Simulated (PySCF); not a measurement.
# C2H5BClF (SMILES CCB(F)Cl) at r2SCAN/ANO-RCC-VDZ (sfX2C)

What is the vertical singlet–triplet gap of C2H5BClF at r2SCAN/ANO-RCC-VDZ (sfX2C)? 

The results are computed with PySCF 2.14.0.

**1. The structure to begin with**

C2H5BClF: 10 atoms, total charge 0, spin state singlet. SMILES: `CCB(F)Cl`. The coordinates come from a PBE0-D4/def2-TZVP relaxation. This is one conformer, not always the lowest.

Bond lengths: C1–C2 1.524 Å, C2–B3 1.557 Å, B3–F4 1.319 Å, B3–Cl5 1.761 Å, C1–H6 1.092 Å, C1–H7 1.092 Å, C1–H8 1.092 Å, C2–H9 1.098 Å, C2–H10 1.098 Å. Some angles: C1–C2–B3 115.5°, C2–B3–F4 122.0°, C2–B3–Cl5 121.6°, F4–B3–Cl5 116.4°, C1–C2–H9 111.1°, C1–C2–H10 111.1°, B3–C2–H9 107.3°, B3–C2–H10 107.4°, C2–C1–H6 111.4°, C2–C1–H7 111.4°.

**2. A single-point energy at r2SCAN/ANO-RCC-VDZ (sfX2C)**

start.xyz reads:

```xyz
10
C2H5BClF
C     -0.833800     0.266600     0.896700
C      0.326800     0.449400    -0.073300
B      0.658700    -0.784000    -0.963100
F     -0.024500    -1.909700    -0.881400
Cl     1.971400    -0.748900    -2.136800
H     -1.760200     0.030900     0.368900
H     -0.643800    -0.551400     1.594800
H     -1.006600     1.170800     1.483600
H      0.149000     1.298900    -0.745300
H      1.245900     0.726300     0.458900
```

calc.py reads:

```python
from pyscf import gto, dft

molecule = gto.M(
    atom='start.xyz',
    max_memory=1860,
    spin=0,
    basis='ano-rcc-vdz',
    verbose=4,
)

mf = dft.RKS(molecule, xc='r2scan')
mf = mf.x2c()
mf.grids.level = 4
mf.conv_tol = 1e-10
mf.kernel()
if not mf.converged:
    mf = mf.newton().run(mf.mo_coeff, mf.mo_occ)

e_tot = mf.e_tot
print('Final energy', e_tot)
```

Started as:

```console
$ OMP_NUM_THREADS=1 python calc.py
```

Log:

```text
PySCF version 2.14.0

[... 87 lines left out ...]
converged SCF energy = -665.64602824171
Final energy -665.6460282417105
```

It took 27 s on 1 thread of Arm Neoverse V1, shared host; peak memory 0.34 GiB.

**3. The triplet, same level**

job.py reads:

```python
from pyscf import gto, dft

mol = gto.Mole()
mol.atom = '''
C   -0.833800   0.266600   0.896700
C    0.326800   0.449400  -0.073300
B    0.658700  -0.784000  -0.963100
F   -0.024500  -1.909700  -0.881400
Cl   1.971400  -0.748900  -2.136800
H   -1.760200   0.030900   0.368900
H   -0.643800  -0.551400   1.594800
H   -1.006600   1.170800   1.483600
H    0.149000   1.298900  -0.745300
H    1.245900   0.726300   0.458900
'''
mol.spin = 2
mol.verbose = 3
mol.max_memory = 1860
mol.charge = 0
mol.basis = 'ano-rcc-vdz'
mol.build()

myscf = dft.UKS(mol, xc='r2scan')
myscf = myscf.sfx2c1e()
myscf.conv_tol = 1e-10
myscf.grids.level = 4
myscf.kernel()
if not myscf.converged:
    myscf = myscf.newton().run(myscf.mo_coeff, myscf.mo_occ)

e_tot = myscf.e_tot
print('Final energy', e_tot)
```

Started as:

```console
$ OMP_NUM_THREADS=1 python job.py
```

Log:

```text
WARN: HOMO -0.0681676097191186 >= LUMO -0.351387604470689

WARN: HOMO 0.0112573611867686 >= LUMO -0.163445642733969

WARN: HOMO -0.050304357360166 >= LUMO -0.255672854430701

WARN: HOMO -0.0632355487914156 >= LUMO -0.281915545946797

WARN: HOMO -0.0646339323812337 >= LUMO -0.291572254230155

WARN: HOMO -0.0676619586892047 >= LUMO -0.289662433356083

WARN: HOMO -0.0668166408479847 >= LUMO -0.28856669808179

WARN: HOMO -0.0678360637858848 >= LUMO -0.28938045654411

WARN: HOMO -0.0680112841800291 >= LUMO -0.289255715889319

WARN: HOMO -0.0680089180708396 >= LUMO -0.289187788438997

WARN: HOMO -0.0680291979737659 >= LUMO -0.28920147511556

WARN: HOMO -0.0680202234032845 >= LUMO -0.289197935204287

WARN: HOMO -0.0680246442077177 >= LUMO -0.289199507772895

WARN: HOMO -0.0680237964997779 >= LUMO -0.289198874470175

WARN: HOMO -0.0680246156084929 >= LUMO -0.28919926024837

converged SCF energy = -665.415758802901  <S^2> = 2.0041769  2S+1 = 3.0027833
Final energy -665.4157588029008
```

It took 53 s on 1 thread of Arm Neoverse V1, shared host; peak memory 0.4 GiB.

**4. Outcome**

Level: r2SCAN/ANO-RCC-VDZ (sfX2C).

```
                                        quantity          value
                           singlet: total energy  -665.64603 Eh
                          singlet: dipole moment         2.27 D
                            singlet: HOMO energy       -8.12 eV
                            singlet: LUMO energy       -1.42 eV
                          singlet: HOMO–LUMO gap        6.70 eV
                           triplet: total energy  -665.41576 Eh
                          triplet: dipole moment         3.48 D
     triplet: HOMO energy (highest over α and β)       -1.85 eV
                                   triplet: ⟨S²⟩          2.004
vertical energy of the triplet above the singlet       6.266 eV
```

At this shape the triplet lies 6.27 eV (144 kcal/mol) above the singlet.
